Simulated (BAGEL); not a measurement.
# ROHF/def2-SVP (density fitting with qzvpp-jkfit) run of C2H6FSi (SMILES [CH2][SiH](C)F)

What is the energy change on altering one bond length of C2H6FSi at ROHF/def2-SVP (density fitting with qzvpp-jkfit)? 

The results are computed with BAGEL 1.2.2.

## Step 1: The structure to begin with

C2H6FSi has 10 atoms, charge 0, and is taken as a doublet. As SMILES, `[CH2][SiH](C)F`. Geometry: relaxed at PBE0-D4/def2-TZVP.

Bond lengths: C1–Si2 1.834 Å, Si2–C3 1.856 Å, Si2–F4 1.607 Å, C1–H5 1.086 Å, C1–H6 1.086 Å, Si2–H7 1.489 Å, C3–H8 1.092 Å, C3–H9 1.094 Å, C3–H10 1.092 Å. Some angles: C1–Si2–C3 112.1°, C1–Si2–F4 108.2°, C3–Si2–F4 109.3°, C1–Si2–H7 110.8°, C3–Si2–H7 110.4°, F4–Si2–H7 105.8°, Si2–C1–H5 122.7°, Si2–C1–H6 122.6°, Si2–C3–H8 111.2°, Si2–C3–H9 110.2°.

## Step 2: The energy at ROHF/def2-SVP (density fitting with qzvpp-jkfit)

Contents of job.json:

```json
{ "bagel" : [

{
  "title" : "molecule",
  "basis" : "svp",
  "df_basis" : "qzvpp-jkfit",
  "angstrom" : true,
  "geometry" : [
    { "atom" : "C", "xyz" : [   -1.099600,    1.283300,   -0.238500 ] },
    { "atom" : "Si", "xyz" : [   -0.130700,   -0.223700,   -0.630300 ] },
    { "atom" : "C", "xyz" : [    0.977300,   -0.727100,    0.770800 ] },
    { "atom" : "F", "xyz" : [   -1.162200,   -1.414600,   -0.944400 ] },
    { "atom" : "H", "xyz" : [   -0.725600,    2.069700,    0.410500 ] },
    { "atom" : "H", "xyz" : [   -2.076000,    1.479800,   -0.671100 ] },
    { "atom" : "H", "xyz" : [    0.663100,   -0.034300,   -1.876000 ] },
    { "atom" : "H", "xyz" : [    0.402600,   -0.917400,    1.680000 ] },
    { "atom" : "H", "xyz" : [    1.700200,    0.065500,    0.983800 ] },
    { "atom" : "H", "xyz" : [    1.534100,   -1.632200,    0.518200 ] }
  ]
},
{ "title" : "rohf", "nopen" : 1 },
{ "title" : "print", "file" : "orbitals.molden", "orbitals" : true }

]}
```

Run with:

```bash
BAGEL_NUM_THREADS=1 BAGEL job.json > job.out
```

Log:

```text
* using 1 threads per process

  ===============================================================
  ===============================================================

  *** Geometry ***

  { "atom" : "C", "xyz" : [     -2.077943,      2.425086,     -0.450700 ] },
  { "atom" : "Si", "xyz" : [     -0.246987,     -0.422732,     -1.191094 ] },
  { "atom" : "C", "xyz" : [      1.846829,     -1.374020,      1.456601 ] },
  { "atom" : "F", "xyz" : [     -2.196240,     -2.673207,     -1.784657 ] },
  { "atom" : "H", "xyz" : [     -1.371185,      3.911166,      0.775733 ] },
  { "atom" : "H", "xyz" : [     -3.923071,      2.796417,     -1.268195 ] },
  { "atom" : "H", "xyz" : [      1.253077,     -0.064818,     -3.545126 ] },
  { "atom" : "H", "xyz" : [      0.760804,     -1.733635,      3.174740 ] },
  { "atom" : "H", "xyz" : [      3.212912,      0.123777,      1.859113 ] },
  { "atom" : "H", "xyz" : [      2.899029,     -3.084411,      0.979256 ] },

  Number of auxiliary basis functions:      463

  Since a DF basis is specified, we compute 2- and 3-index integrals:
    o Being stored without compression. Storage requirement is 0.030 GB

  Number of basis functions:       90
  Number of electrons      :       41

    * METHOD: MOLECULE                             0.22

  *** Open-shell HF ***

  === Nuclear Repulsion ===
   169.2425659683

      * DIIS with orbital gradients will be used.

  === ROHF iteration (svp) ===
      0       -467.20561406          0.03328047           0.12
      1       -467.35637395          0.01752476           0.11
      2       -467.38931934          0.00968628           0.11
      3       -467.40383032          0.00106764           0.12
      4       -467.40411550          0.00037595           0.11
      5       -467.40416857          0.00010406           0.11
      6       -467.40418094          0.00005418           0.12
      7       -467.40418442          0.00002446           0.12
      8       -467.40418534          0.00000940           0.11
      9       -467.40418556          0.00000311           0.12
     10       -467.40418554          0.00000134           0.12
     11       -467.40418553          0.00000059           0.11
     12       -467.40418553          0.00000026           0.12
     13       -467.40418553          0.00000011           0.11
     14       -467.40418553          0.00000005           0.12
     15       -467.40418553          0.00000002           0.11
     16       -467.40418553          0.00000001           0.12
     17       -467.40418553          0.00000000           0.12
    * SCF iteration converged.

    * S^2 (ROHF) is 0.7500

    * Permanent dipole moment:
           (   -0.371585,    -0.588201,    -0.395242) a.u.

    * METHOD: ROHF                                 2.22

    * METHOD: PRINT                                0.02

  ===============================================================
```

Wall time 2.6 s (1 thread of Arm Neoverse V1, shared host); peak memory 0.12 GiB.

## Step 3: The distorted shape

Contents of input.json:

```json
{ "bagel" : [

{
  "title" : "molecule",
  "basis" : "svp",
  "df_basis" : "qzvpp-jkfit",
  "angstrom" : "true",
  "geometry" : [
    { "atom" : "C", "xyz" : [   -1.265788,    1.358804,   -0.448649 ] },
    { "atom" : "Si", "xyz" : [   -0.296888,   -0.148196,   -0.840449 ] },
    { "atom" : "C", "xyz" : [    0.977300,   -0.727100,    0.770800 ] },
    { "atom" : "F", "xyz" : [   -1.328388,   -1.339096,   -1.154549 ] },
    { "atom" : "H", "xyz" : [   -0.891788,    2.145204,    0.200351 ] },
    { "atom" : "H", "xyz" : [   -2.242188,    1.555304,   -0.881249 ] },
    { "atom" : "H", "xyz" : [    0.496912,    0.041204,   -2.086149 ] },
    { "atom" : "H", "xyz" : [    0.402600,   -0.917400,    1.680000 ] },
    { "atom" : "H", "xyz" : [    1.700200,    0.065500,    0.983800 ] },
    { "atom" : "H", "xyz" : [    1.534100,   -1.632200,    0.518200 ] }
  ]
},
{
  "title" : "rohf",
  "charge" : 0,
  "nopen" : 1
},
{
  "title" : "print",
  "file" : "orbitals.molden",
  "orbitals" : "true"
}

]}
```

Run with:

```bash
BAGEL_NUM_THREADS=1 BAGEL input.json > input.out
```

Log:

```text
* using 1 threads per process

  ===============================================================
  ===============================================================

  *** Geometry ***

  { "atom" : "C", "xyz" : [     -2.391993,      2.567767,     -0.847824 ] },
  { "atom" : "Si", "xyz" : [     -0.561037,     -0.280050,     -1.588218 ] },
  { "atom" : "C", "xyz" : [      1.846829,     -1.374020,      1.456601 ] },
  { "atom" : "F", "xyz" : [     -2.510290,     -2.530525,     -2.181781 ] },
  { "atom" : "H", "xyz" : [     -1.685235,      4.053848,      0.378609 ] },
  { "atom" : "H", "xyz" : [     -4.237121,      2.939099,     -1.665319 ] },
  { "atom" : "H", "xyz" : [      0.939028,      0.077864,     -3.942250 ] },
  { "atom" : "H", "xyz" : [      0.760804,     -1.733635,      3.174740 ] },
  { "atom" : "H", "xyz" : [      3.212912,      0.123777,      1.859113 ] },
  { "atom" : "H", "xyz" : [      2.899029,     -3.084411,      0.979256 ] },

  Number of auxiliary basis functions:      463

  Since a DF basis is specified, we compute 2- and 3-index integrals:
    o Being stored without compression. Storage requirement is 0.030 GB

  Number of basis functions:       90
  Number of electrons      :       41

    * METHOD: MOLECULE                             0.22

  *** Open-shell HF ***

  === Nuclear Repulsion ===
   163.2974109693

      * DIIS with orbital gradients will be used.

  === ROHF iteration (svp) ===
      0       -467.17687322          0.03429457           0.12
      1       -467.33310243          0.01844556           0.12
      2       -467.36922501          0.01024166           0.12
      3       -467.38531619          0.00106582           0.12
      4       -467.38563079          0.00039706           0.12
      5       -467.38569118          0.00010702           0.12
      6       -467.38570442          0.00005844           0.12
      7       -467.38570810          0.00002765           0.12
      8       -467.38570921          0.00001071           0.11
      9       -467.38570947          0.00000365           0.11
     10       -467.38570939          0.00000155           0.11
     11       -467.38570937          0.00000067           0.11
     12       -467.38570936          0.00000030           0.11
     13       -467.38570937          0.00000013           0.12
     14       -467.38570937          0.00000006           0.12
     15       -467.38570937          0.00000003           0.11
     16       -467.38570937          0.00000002           0.12
     17       -467.38570937          0.00000001           0.12
    * SCF iteration converged.

    * S^2 (ROHF) is 0.7500

    * Permanent dipole moment:
           (   -0.253610,    -0.668873,    -0.242671) a.u.

    * METHOD: ROHF                                 2.25

    * METHOD: PRINT                                0.02

  ===============================================================
```

Wall time 2.6 s (1 thread of Arm Neoverse V1, shared host); peak memory 0.12 GiB.

## Step 4: Results

Level: ROHF/def2-SVP (density fitting with qzvpp-jkfit).

```
                                                          quantity          value
                                         first shape: total energy  -467.40419 Eh
                                        first shape: dipole moment         2.03 D
                                                 first shape: ⟨S²⟩          0.750
                                     distorted shape: total energy  -467.38571 Eh
                                    distorted shape: dipole moment         1.92 D
                                             distorted shape: ⟨S²⟩          0.750
energy change with the Si2–C3 bond stretched from 1.856 to 2.134 Å       0.503 eV
```

What this shows: With the Si2–C3 bond stretched from 1.856 to 2.134 Å the energy rises by 0.50 eV (48.5 kJ/mol). The first shape isn't relaxed at this level, so the change isn't measured from a minimum.
